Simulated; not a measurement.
**Al2GaN3: further runs on a relaxed guess**

This session takes a relaxed cell of Al2GaN3 and sets out to compute bands, density of states and charges.

Method: DFT PBE, scalar-relativistic, plane waves, PAW.

1 further run of the same task is left out (set aside as unsound or not needed).

## (1) Starting point

The structure is hexagonal, space group P-6m2 (No. 187). Conventional cell: a = 3.758 Å, b = 3.758 Å, c = 6.368 Å, α = 90.00°, β = 90.00°, γ = 120.00°. Al (site symmetry -6m2) has 3 Ga at 2.17 Å and 6 N at 2.49 Å as nearest neighbours. Al (site symmetry -6m2) is surrounded by 5 N at 1.97 to 2.17 Å. Ga (site symmetry -6m2) has 3 Al at 2.17 Å and 6 N at 2.49 Å as nearest neighbours. N (site symmetry 3m) has 4 Al at 1.97 to 2.49 Å and 3 Ga at 2.49 Å as nearest neighbours. Around N (site symmetry -6m2) lie 3 Al at 2.17 Å.

Coordinates:

```
Al Ga N
1.0
     3.75839    0.00000    0.00000
    -1.87919    3.25486    0.00000
     0.00000    0.00000    6.36829
Al Ga N
2 1 3
Direct
  0.33333 0.66667 0.50000
  0.66667 0.33333 0.00000
  0.00000 0.00000 0.50000
  0.66667 0.33333 0.30884
  0.66667 0.33333 0.69116
  0.00000 0.00000 0.00000
```

It is the end of an earlier relaxation with the same method, from a generated guess; it needn't be the stable form of this composition. At a tolerance of 0.05 Å it has space group P-6m2 (No. 187); it has 12.98 Å³/atom, an uncorrected energy of +1.13 eV/atom over the elements.

## (2) Electronic structure at the relaxed geometry

input.yaml

```yaml
crystal:
  lattice:
    - [3.7583875868, 0.0, 0.0]
    - [-1.8791937934, 3.2548591274, 0.0]
    - [0.0, 0.0, 6.3682921612]
  atoms:
    - { symbol: Al, position: [0.3333333333, 0.6666666667, 0.5] }
    - { symbol: Al, position: [0.6666666667, 0.3333333333, 0.0] }
    - { symbol: Ga, position: [0.0, 0.0, 0.5] }
    - { symbol: "N", position: [0.6666666667, 0.3333333333, 0.3088370531], spin: 0.17 }
    - { symbol: "N", position: [0.6666666667, 0.3333333333, 0.6911629469], spin: 0.17 }
    - { symbol: "N", position: [0.0, 0.0, 0.0], spin: 0.83 }
basis:
  ecutwfc: 420
kpoints:
  mp_grid: { grid: [12, 12, 6] }
  band_path:
    path:
      - [[0.0, 0.0, 0.0], [0.5, 0.0, 0.0], [0.33333333, 0.33333333, 0.0], [0.0, 0.0, 0.0], [0.0, 0.0, 0.5], [0.5, 0.0, 0.5], [0.33333333, 0.33333333, 0.5], [0.0, 0.0, 0.5]]
      - [[0.5, 0.0, 0.5], [0.5, 0.0, 0.0]]
      - [[0.33333333, 0.33333333, 0.5], [0.33333333, 0.33333333, 0.0]]
    npoints: 14
hamiltonian:
  xc: pbe
scf:
  occupations: { method: gaussian, width: 0.1 }
  n_extra_bands: 15
output:
  forces: true
  stress: true
  eigenvalues: true
  populations: true
  dos: { projected: true, de: 0.02, nscf_kmesh: { grid: [15, 15, 8] } }
  bader: true
  write_density: true
  write_potential: true
  elf: true
  volumetric_format: npy
magnetization:
  spin_polarized: true
checkpoint:
  read: start.run
  write: ck
  compress: false
  write_wavefunctions: false
  write_every: 100000
```

Launch:

```console
dft run input.yaml --threads 1 --pin off --max-ram 2560MiB --backend cpu --events-out ev --progress --plain --runs-dir out
```

Standard output:

```text
Warning: checkpoint.read: spin seed differs: saved 11385fbcb905…, current d31f996dfc0f…; the loaded state replaces the seed-built initial guess (but the starting_ns of a DFT+U solve that opens without the state's occupation matrices), so the run may converge into the producing seed's basin, or, where the symmetry group that follows from this deck's starting moments and starting_ns does not hold the saved magnetisation, lose that magnetisation at its first build. Where atoms have moved since the state was saved, this difference can also decide whether moments are moved with them. A self-consistent run of this deck without the state starts from its starting moments and, under a DFT+U term, its starting_ns
Warning: RAYON_NUM_THREADS=1 ignored (pool sized by the plan → 1); use --threads N
scf.n_extra_bands = 15 over 17 filled bands (N_el = 34.0): the run solves 32 bands
Engine: dft, aarch64-unknown-linux-gnu
Pseudopotentials: kind: paw
Pseudopotential: Al, paw, valence charge 3, recommended cutoff 420 eV (normal), Al.paw
Pseudopotential: Ga, paw, valence charge 13, recommended cutoff 420 eV (normal), Ga.paw
Pseudopotential: N, paw, valence charge 5, recommended cutoff 420 eV (normal), N.paw
Functional definition: PBE
  parameter kappa = 0.804
  parameter beta = 0.06672455060314922
  exchange = pbe_x(kappa = kappa, mu = beta*pi^2/3)
  correlation = pbe_c(beta = beta)
Crystal: 6 atoms, lattice volume = 77.903 Å³
Basis set: ecut = 420 eV, 1533 PW (Γ), exchange–correlation on 54×54×90 points (8 copies of the dense FFT grid, shifted against one another)
Bands: 32, of which v1, the nominal top of the filled ones, is band 17 counted from 1 (16 counted from 0)
Symmetry: 12 space group operations
Space group: P-6m2 (ITA 187), of the structure as read, at distance tolerance 4.3e-5 Å
Magnetic group: BNS 187.209 (UNI 1439), of the structure as read, at distance tolerance 4.3e-5 Å
k-points: 76 of 864 (time reversal used)
Non-local potential: Al, projectors of the file, l = 0: 2, l = 1: 2, l = 2: 1
Non-local potential: Ga, projectors of the file, l = 0: 2, l = 1: 2, l = 2: 3, l = 3: 1
Non-local potential: N, projectors of the file, l = 0: 2, l = 1: 2, l = 2: 1
PAW form: soft (Blöchl's): semilocal exchange-correlation on the pseudo side does not see the compensation charge
PAW one-centre angular grid: Al, 110 points (default); XC on 64 Gauss nodes
PAW one-centre angular grid: Ga, 590 points (default); XC on 64 Gauss nodes
PAW one-centre angular grid: N, 110 points (default); XC on 64 Gauss nodes
Initial density: read from a saved state, or passed on in memory by an earlier SCF of this step, an earlier step, the calling program or the single point that the run made first
Stability of the state it starts from, as read at its close in the collinear treatment: not read negative (Ritz values of 1 − χ₀K, real part plus size of imaginary part, from 0.99 to 1.5, by its mixing steps under the symmetry group of the SCF that read it); its run was given moments
Starting moments: Σ|m| = 1.17 μB on 3 of 6 sites; this step starts from the density that it was given
Initial wavefunctions: pseudopotential atomic-orbital guess
Functional: x = pbe(κ = 0.804, μ = 0.2195149727645171), c = pbe(β = 0.06672455060314922)
iter 1 solved again at ethr=9.23e-8 eV; its pass at ethr=3.10e-3 eV (dr2=3.14e-5 eV) is discarded
SCF iter   1: F=—  HF=-6003.293927 eV  |F-HF|=—  |Δ(HF+E_count)|=         —  Δρ=1.56e-7 (↑1.40e-7 ↓1.56e-7)  dr2=7.30e-11  dr2_m=1.55e-12  M=1.325 μB ∫|m|=1.385 μB  β_m=0.30  ethr=9.23e-8  ⟨swp⟩=3.0  Hψ=36021  notcnv=0
eigensolver tolerance schedule: the retry pair's looser diagonalisation over-reported the residual by 430014.55 of it (diagonalisation noise at an unbounded share of the residual, at the tolerance the schedule requests for it); recorded, not acted on — ethr = c·dr2/N_el stays at c = 1.0e-1
preconditioner: auto → Kerker (q_TF=auto, 2.376 Å⁻¹)  [metal: Δε(μ)=0.013 eV  Ē_g=16.429 eV  σ=0.100 eV  W_gap=0.07  n_scr=22 (ndim 8)  ℏωp=24.5 eV  f_vac=0.002  D(μ)=2.41/eV (n_scr^D=22)]
spin=Collinear: Kerker preconditioning applied to the charge; magnetization (m = ρ↑ − ρ↓) channel mixes plain (no charge-response kernel on spin).
SCF iter   2: F=-6003.293927 eV  HF=-6003.293927 eV  |F-HF|=1.82e-12  |Δ(HF+E_count)|=   1.04e-8  Δρ=1.12e-7 (↑1.01e-7 ↓1.12e-7)  dr2=2.49e-11  dr2_m=1.48e-12  M=1.325 μB ∫|m|=1.385 μB  ethr=1.00e-12  ⟨swp⟩=9.8  Hψ=26377  notcnv=0
SCF 1 converged in 2 iterations: F = -6003.293927 eV  dr2 = 2.49e-11
NSCF: frozen V_eff on 129 k-points
NSCF: frozen V_eff on 135 k-points
SCF converged after 2 iterations
Magnetization: 1.3247 μB (17.6624 up, 16.3376 down)
Absolute magnetization: 1.3823 μB (∫|ρ↑−ρ↓|, with the PAW one-centre terms)
Spin contamination: 0.0158 ħ² per cell (⟨S²⟩ above its minimum at these occupations)
Per-site moments (μB) at R_I (Å): [(0.0013044710410791552, 0.8950862600400726), (-0.004740749621940029, 0.8112903910422457), (0.01244865547012593, 0.8950862600400726), (0.15480721571753983, 0.8112903910422458), (0.15480721571753983, 0.8112903910422457), (0.7544009194635342, 0.8950862600400726)]
Free energy (F): -6003.293927 eV
Harris-Foulkes:  -6003.293927 eV  (|F-HF|=1.82e-12)
Internal energy: -6003.281867 eV  (E = F + TS)
E sigma→0 (E₀):  -6003.287897 eV
Entropy (-TS):   -0.012060 eV (-2.010 meV/atom)
Fermi energy:    6.722402 eV
--- Per-component energies (eV) ---
  E_band       = -59.275776
  E_kinetic    = 538.261324
  E_local      = -3049.207684  (includes V_loc(G=0)·N_el)
  E_nonlocal   = 580.614563
  E_hartree    = 1337.704927
  E_xc         = -326.468990
  E_vxc        = -341.423220  (∫ρ·V_xc dr)
  E_paw        = -3296.820655  (= ΣΔE_a)
  E_vpaw       = -462.930935  (= ΣTr[D̂ρ^β])
  E_aug_tail   = 0.000214  (compensation charges beyond the density's cutoff)
  E_ewald      = -1787.365567
  E_smearing   = -0.012060  (= −TS)
  E_closure    = 0.000000  (closes the sum)
  Σ components = -6003.293927   (vs F -6003.293927, Δ=0.00e0)
--- Forces (eV/Å), atoms counted from 1 ---
  atom   1  Al     0.00000000     0.00000000     0.00000000
  atom   2  Al     0.00000000    -0.00000000     0.00000000
  atom   3  Ga    -0.00000000    -0.00000000     0.00000000
  atom   4  N     -0.00000000     0.00000000     0.00131594
  atom   5  N     -0.00000000     0.00000000    -0.00131594
  atom   6  N      0.00000000    -0.00000000     0.00000000
  max |Σ_I F_I| component: 2.22e-16 eV/Å
--- Stress (GPa, compression-positive) ---
       -0.020370       0.000000       0.000000
        0.000000      -0.020370       0.000000
        0.000000       0.000000       0.023096
  P = ⅓ Tr σ = -0.0059 GPa (-0.059 kbar)
--- Band table (eV; the first three rows and the last of 152) ---
  k-point 0 ↑: bands = ["-8.9422", "-8.8377", "-8.8377", "-8.5582", "-8.5582", "-8.2798", "-6.4157", "-6.1807", "-0.4343", "4.0341", "4.0341", "4.2848", "4.5269", "5.5138", "5.5138", "5.6640", "5.6640", "5.8330", "8.0844", "8.0844", "9.4840", "10.7907", "13.0460", "14.3559", "14.3559", "15.5989", "16.5735", "16.7614", "16.7614", "17.0459", "17.0459", "19.7030"]
  k-point 1 ↑: bands = ["-8.9273", "-8.8377", "-8.8377", "-8.5583", "-8.5583", "-8.2402", "-6.8015", "-5.8295", "-0.4217", "3.9952", "4.0768", "4.0768", "4.7267", "5.2737", "5.2737", "5.8593", "5.8593", "5.9404", "8.0828", "8.0828", "9.1740", "11.0484", "13.0087", "14.4514", "14.4514", "15.8121", "16.6248", "16.7138", "16.7138", "16.9909", "16.9909", "19.5474"]
  k-point 2 ↑: bands = ["-8.8987", "-8.8377", "-8.8377", "-8.5583", "-8.5583", "-8.1250", "-7.2265", "-5.5078", "-0.3951", "3.7199", "4.1862", "4.1862", "4.7389", "4.9904", "4.9904", "6.0296", "6.0296", "6.3171", "8.0786", "8.0786", "8.5993", "11.4905", "12.8747", "14.7285", "14.7285", "16.2025", "16.2025", "16.2660", "16.7903", "17.2635", "17.2635", "19.3527"]
  k-point 75 ↓: bands = ["-8.8889", "-8.8102", "-8.6528", "-8.5795", "-8.5613", "-6.8583", "-5.7272", "-4.7426", "-0.9757", "0.0864", "2.3827", "2.9413", "3.1033", "4.0817", "5.7767", "6.9881", "7.3418", "8.4338", "8.6875", "9.3201", "12.3903", "12.5203", "13.5849", "14.8790", "15.6000", "16.0494", "16.3821", "18.0475", "18.9502", "19.1145", "21.0569", "21.0695"]
--- Löwdin populations: 6 sites ---
  site symbol       q [e]    m [muB]
     0     Al      2.1961    -0.0048
     1     Al      2.0469    -0.0685
     2     Ga     12.7562     0.0098
     3      N      5.5970     0.1926
     4      N      5.5970     0.1926
     5      N      5.5922     0.9930
  spilling = 0.006311 (of n_electrons = 34.000000)
--- Bader charges: 6 sites ---
  site symbol  charge [e]  shift [e]    m [muB]
     0     Al      1.9725     0.0001     0.0008
     1     Al      2.3671     0.0010    -0.0125
     2     Ga     -0.0629     0.0003     0.0246
     3      N     -1.3990     0.0006     0.1943
     4      N     -1.3990     0.0006     0.1943
     5      N     -1.4787     0.0002     0.9232
  estimated error of the sums over rays = 6.0e-4 e
```

Run time: 2.7 min. Hardware: 1 thread of Arm Neoverse V2, shared host; peak memory 0.55 GiB.

start.run is the saved state of the run that this one goes on from.

By site:

```
atom  moment in the atom's sphere (μB)  Löwdin electrons  Bader charge (e)  Bader volume (Å³)
 Al1                              0.00              2.20             +1.97                6.8
 Al2                              0.00              2.05             +2.37                5.2
 Ga3                              0.01             12.76             -0.06               15.4
  N4                              0.15              5.60             -1.40               15.3
  N5                              0.15              5.60             -1.40               15.3
  N6                              0.75              5.59             -1.48               20.0
```

The Löwdin counts miss 0.21 of the 34 electrons, which the atomic orbitals do not span, so they are no charges.

From bands.tsv, the levels nearest the Fermi level at the path's corners, in eV from the Fermi level:

| point | band 17 up | band 16 dn | band 18 up | band 17 dn | band 18 dn | band 19 up | band 19 dn | band 20 up |
| --- | --- | --- | --- | --- | --- | --- | --- | --- |
| Γ | -1.06 | -0.65 | -0.89 | -0.65 | 0.07 | 1.36 | 1.38 | 1.36 |
| M | -0.83 | -0.72 | -0.56 | -0.52 | 1.28 | 1.62 | 1.79 | 3.72 |
| K | -0.41 | -0.61 | 0.84 | 1.00 | 1.62 | 2.20 | 2.38 | 2.67 |
| Γ | -1.06 | -0.65 | -0.89 | -0.65 | 0.07 | 1.36 | 1.38 | 1.36 |
| A | -0.63 | -0.24 | -0.13 | -0.24 | 1.37 | 1.35 | 1.37 | 1.35 |
| L | -0.53 | -0.16 | -0.39 | 0.04 | 0.34 | 2.03 | 2.66 | 3.61 |
| H | 0.10 | 0.27 | 1.06 | 0.62 | 1.71 | 1.83 | 1.97 | 2.48 |
| A | -0.63 | -0.24 | -0.13 | -0.24 | 1.37 | 1.35 | 1.37 | 1.35 |
| L | -0.53 | -0.16 | -0.39 | 0.04 | 0.34 | 2.03 | 2.66 | 3.61 |
| M | -0.83 | -0.72 | -0.56 | -0.52 | 1.28 | 1.62 | 1.79 | 3.72 |
| H | 0.10 | 0.27 | 1.06 | 0.62 | 1.71 | 1.83 | 1.97 | 2.48 |
| K | -0.41 | -0.61 | 0.84 | 1.00 | 1.62 | 2.20 | 2.38 | 2.67 |

States per cell in windows of 1 eV, from dos.tsv and pdos.tsv (zero at the Fermi level):

| from | to | total | Al 3s | Al 3p | Ga 4p | N 2s | N 2p |
| --- | --- | --- | --- | --- | --- | --- | --- |
| -8 | -7 | 1.53 | 0.22 | 0.17 | 0.07 | 0.20 | 0.35 |
| -7 | -6 | 0.27 | 0.05 | 0.02 | 0.07 | 0.01 | 0.08 |
| -6 | -5 | 1.28 | 0.19 | 0.14 | 0.20 | 0.04 | 0.67 |
| -5 | -4 | 1.65 | 0.12 | 0.25 | 0.21 | 0.04 | 0.98 |
| -4 | -3 | 2.77 | 0.12 | 0.40 | 0.33 | 0.09 | 1.78 |
| -3 | -2 | 3.02 | 0.13 | 0.36 | 0.20 | 0.15 | 2.11 |
| -2 | -1 | 3.15 | 0.08 | 0.32 | 0.11 | 0.10 | 2.42 |
| -1 | 0 | 3.87 | 0.08 | 0.23 | 0.10 | 0.07 | 3.19 |
| 0 | 1 | 1.73 | 0.08 | 0.10 | 0.14 | 0.03 | 1.16 |
| 1 | 2 | 2.13 | 0.17 | 0.18 | 0.31 | 0.05 | 1.30 |
| 2 | 3 | 1.16 | 0.04 | 0.23 | 0.31 | 0.05 | 0.48 |
| 3 | 4 | 1.50 | 0.01 | 0.34 | 0.42 | 0.08 | 0.57 |
| 4 | 5 | 1.25 | 0.06 | 0.43 | 0.37 | 0.09 | 0.24 |
| 5 | 6 | 2.06 | 0.17 | 0.79 | 0.38 | 0.15 | 0.38 |

Below -8 eV lie 16 or so more states.

Density in a lattice plane of the grid's cell (edges 3.76 and 6.37 Å, at 0.333 of the third edge), which holds Al and N.

Ten even steps from '0' (0.05 e/Å³) to '9' (3.53 e/Å³):
```
00000000000000
00000000000000
00000000111000
00000001233200
00000002587410
00000013799620
00000013799520
00000001344210
00100000111000
00110000000000
00100000111000
00000001344210
00000013799520
00000013799620
00000002587410
00000001233200
00000000111000
00000000000000
00000000000000
00000000000000
```
Columns run along the first of these edges and rows up along the second, over one cell in 14 and 20 even steps from the bottom left corner. Atoms in the plane (fractional): Al at (0.67, 0.00), N at (0.67, 0.31), N at (0.67, 0.69).

ELF in the same plane.

Ten even steps from ' ' (0.02) to '@' (0.90):
```
++********++--..        ::==
::--==----::::::--------::::
........  ..::++%%@@@@##==::
          ..==##@@@@@@@@**--
::      ..--**%%%%%%%%%%##++
--::....::==##%%**::--##%%**
----====--==##%%##++**%%%%**
==++++++====++##%%@@@@%%**==
==++****++--::--==++++==::::
==++****++--..          ..::
==++****++--::--==++++==::::
==++++++====++##%%@@@@%%**==
----====--==##%%##++**%%%%**
--::....::==##%%**::--##%%**
::      ..--**%%%%%%%%%%##++
          ..==##@@@@@@@@**--
........  ..::++%%@@@@##==::
::--==----::::::--------::::
++********++--..        ::==
**########**++..        ::++
```
Columns run along the first of these edges and rows up along the second, over one cell in 14 and 20 even steps from the bottom left corner. Atoms in the plane (fractional): Al at (0.67, 0.00), N at (0.67, 0.31), N at (0.67, 0.69).

Both are smooth fields of the valence electrons: close to the nuclei they are not physical.

Spin density (up less down) in a lattice plane of the grid's cell (edges 3.76 and 6.37 Å, at 0.333 of the third edge), which holds Al and N.

Values in e/Å³, 12 rows by 8 columns:
```
 0.00  0.01  0.01  0.00  0.00  0.00  0.00  0.00
 0.00  0.01  0.01  0.00  0.01  0.04  0.03  0.00
 0.00  0.00  0.00  0.00  0.03  0.22  0.13  0.01
 0.00  0.00  0.00  0.00  0.03  0.17  0.11  0.02
 0.00  0.00  0.00  0.00  0.02  0.06  0.05  0.01
 0.00  0.00  0.00  0.00  0.00  0.01  0.00  0.00
 0.00  0.00  0.00  0.00  0.02  0.06  0.05  0.01
 0.00  0.00  0.00  0.00  0.03  0.17  0.11  0.02
 0.00  0.00  0.00  0.00  0.03  0.22  0.13  0.01
 0.00  0.01  0.01  0.00  0.01  0.04  0.03  0.00
 0.00  0.01  0.01  0.00  0.00  0.00  0.00  0.00
 0.00  0.00  0.00  0.00  0.00  0.00  0.00 -0.01
```
Columns run along the first of these edges and rows up along the second, over one cell in 8 and 12 even steps from the bottom left corner. Atoms in the plane (fractional): Al at (0.67, 0.00), N at (0.67, 0.31), N at (0.67, 0.69).

The highest ELF values outside the cores: 0.91 on the N–Al line, 0.8 Å from N; 0.90 in the shell around N, 0.7 Å from N; 0.70 on the Al–Ga line, 1.0 Å from Al.

## (3) A run with other settings

input.yaml

```yaml
crystal:
  lattice:
    - [3.7583875868, 0.0, 0.0]
    - [-1.8791937934, 3.2548591274, 0.0]
    - [0.0, 0.0, 6.3682921612]
  atoms:
    - { symbol: Al, position: [0.3333333333, 0.6666666667, 0.5] }
    - { symbol: Al, position: [0.6666666667, 0.3333333333, 0.0] }
    - { symbol: Ga, position: [0.0, 0.0, 0.5] }
    - { symbol: "N", position: [0.6666666667, 0.3333333333, 0.3088370531], spin: 0.17 }
    - { symbol: "N", position: [0.6666666667, 0.3333333333, 0.6911629469], spin: 0.17 }
    - { symbol: "N", position: [0.0, 0.0, 0.0], spin: 0.83 }
basis:
  ecutwfc: 420
kpoints:
  mp_grid: { grid: [12, 12, 6] }
hamiltonian:
  xc: pbe
  hubbard: { sites: [{ species: "N", l: p, u_eff: -5.0 }] }
scf:
  occupations: { method: gaussian, width: 0.1 }
  max_iter: 60
output:
  forces: true
  eigenvalues: true
  stress: true
magnetization:
  spin_polarized: true
```

Launch:

```console
dft run input.yaml --threads 1 --pin off --max-ram 2560MiB --backend cpu --events-out ev --progress --plain --runs-dir out
```

Standard output, cut to the lines that bear on the results:

```text
Warning: RAYON_NUM_THREADS=1 ignored (pool sized by the plan → 1); use --threads N
Al: projections on atomic orbitals take those of the free atom [Ne] 3s2 3p1, of charge +0.00 (hamiltonian.pseudopotentials.projection_atoms); the dataset's partial waves leave at most 3.3e-8 of an orbital's norm unspanned inside its sphere
Ga: projections on atomic orbitals take those of the free atom [Ar] 3d10 4s2 4p1, of charge +0.00 (hamiltonian.pseudopotentials.projection_atoms); the dataset's partial waves leave at most 1.1e-6 of an orbital's norm unspanned inside its sphere
N: projections on atomic orbitals take those of the free atom [He] 2s2 2p3, of charge +0.00 (hamiltonian.pseudopotentials.projection_atoms); the dataset's partial waves leave at most 9.3e-9 of an orbital's norm unspanned inside its sphere
[...]
[... 3 set-up lines as earlier in the session ...]
[...]
WARN: the starting moments were not kept: the SCF closed with an absolute magnetisation of 3.3e-6 μB, where they sum to 1.17 μB in size (3 sites). That is at most 0.1 of that sum. Measured as dr2_m measures the in/out step, that magnetisation stands 6.4e-12 eV from none, at or under the [...]
Spin contamination: 0.0000 ħ² per cell (⟨S²⟩ above its minimum at these occupations)
Per-site moments (μB) at R_I (Å): [(1.312372870740711e-8, 0.8950862600400726), (-5.1668863782941495e-8, 0.8112903910422457), (6.228285427269191e-8, 0.8950862600400726), (2.1405667855747414e-7, 0.8112903910422458), (2.140566784612639e-7, 0.8112903910422457), (1.8712599176637547e-6, [...]
Free energy (F): -6013.330050 eV
[...]
E sigma→0 (E₀):  -6013.319292 eV
Entropy (-TS):   -0.021517 eV (-3.586 meV/atom)
Fermi energy:    7.058260 eV
[...]
--- Forces (eV/Å), atoms counted from 1 ---
  atom   1  Al     0.00000000     0.00000000     0.00000000
  atom   2  Al     0.00000000    -0.00000000     0.00000000
  atom   3  Ga     0.00000000    -0.00000000     0.00000000
  atom   4  N      0.00000000     0.00000000     0.13624331
  atom   5  N      0.00000000     0.00000000    -0.13624331
  atom   6  N     -0.00000000    -0.00000000     0.00000000
[...]
--- Stress (GPa, compression-positive) ---
        1.310788       0.000000       0.000000
        0.000000       1.310788       0.000000
        0.000000       0.000000       2.377501
  P = ⅓ Tr σ = 1.6664 GPa (16.664 kbar)
--- Band table (eV; the first three rows and the last of 152) ---
[... band rows left out ...]
[...]
Occupation matrices written to <dir>
```

It took 61 s on 1 thread of Arm Neoverse V2, shared host; peak memory 0.55 GiB.

## (4) Can this result be trusted?

The program finished normally, with warnings (seeded moment not kept). Its log warns: «the starting moments were not kept: the SCF closed with an absolute magnetisation of 3.3e-6 μB, where they sum to 1.17 μB in size (3 sites) ...»

Look at the input: hamiltonian.hubbard.sites is [{species: N, l: p, u_eff: -5.0}]. The Hubbard parameter is far from any physical value.

The way back: delete hamiltonian.hubbard.sites.

```
    run     ending                                        energy change  pressure (GPa)  gap (eV)  abs. moment (μB)  force (eV/Å)  cycles     time
 step 2  converged                                                    0             0.0      0.00              1.38          0.00       -  2.7 min
altered  converged  -1.67 eV/atom (U changed: no physical gain or loss)             1.7      0.00              0.00          0.14      19     61 s
```

Changing the Hubbard U moves the energy by -1.67 eV/atom, and the pressure goes from 0.0 to 1.7 GPa, the absolute moment goes from 1.38 to 0.00 μB and the largest force goes from 0.00 to 0.14 eV/Å. The U term adds an energy of its own, so the shift says nothing about which run is better.

## (5) Results

| quantity | value |
| --- | --- |
| gap | none (metal) |
| states at the Fermi level | 2.24 per eV per cell |
| Bader charges | Al +1.97 to +2.37, Ga -0.06, N -1.48 to -1.40 e |

What this shows: It comes out metallic. Of the projected weight within 0.25 eV of the Fermi level, the largest part is N 2p (82 %). Bader charges reach 2.4 e, so charge transfer in this metal is strong. Other magnetic orders were not searched.
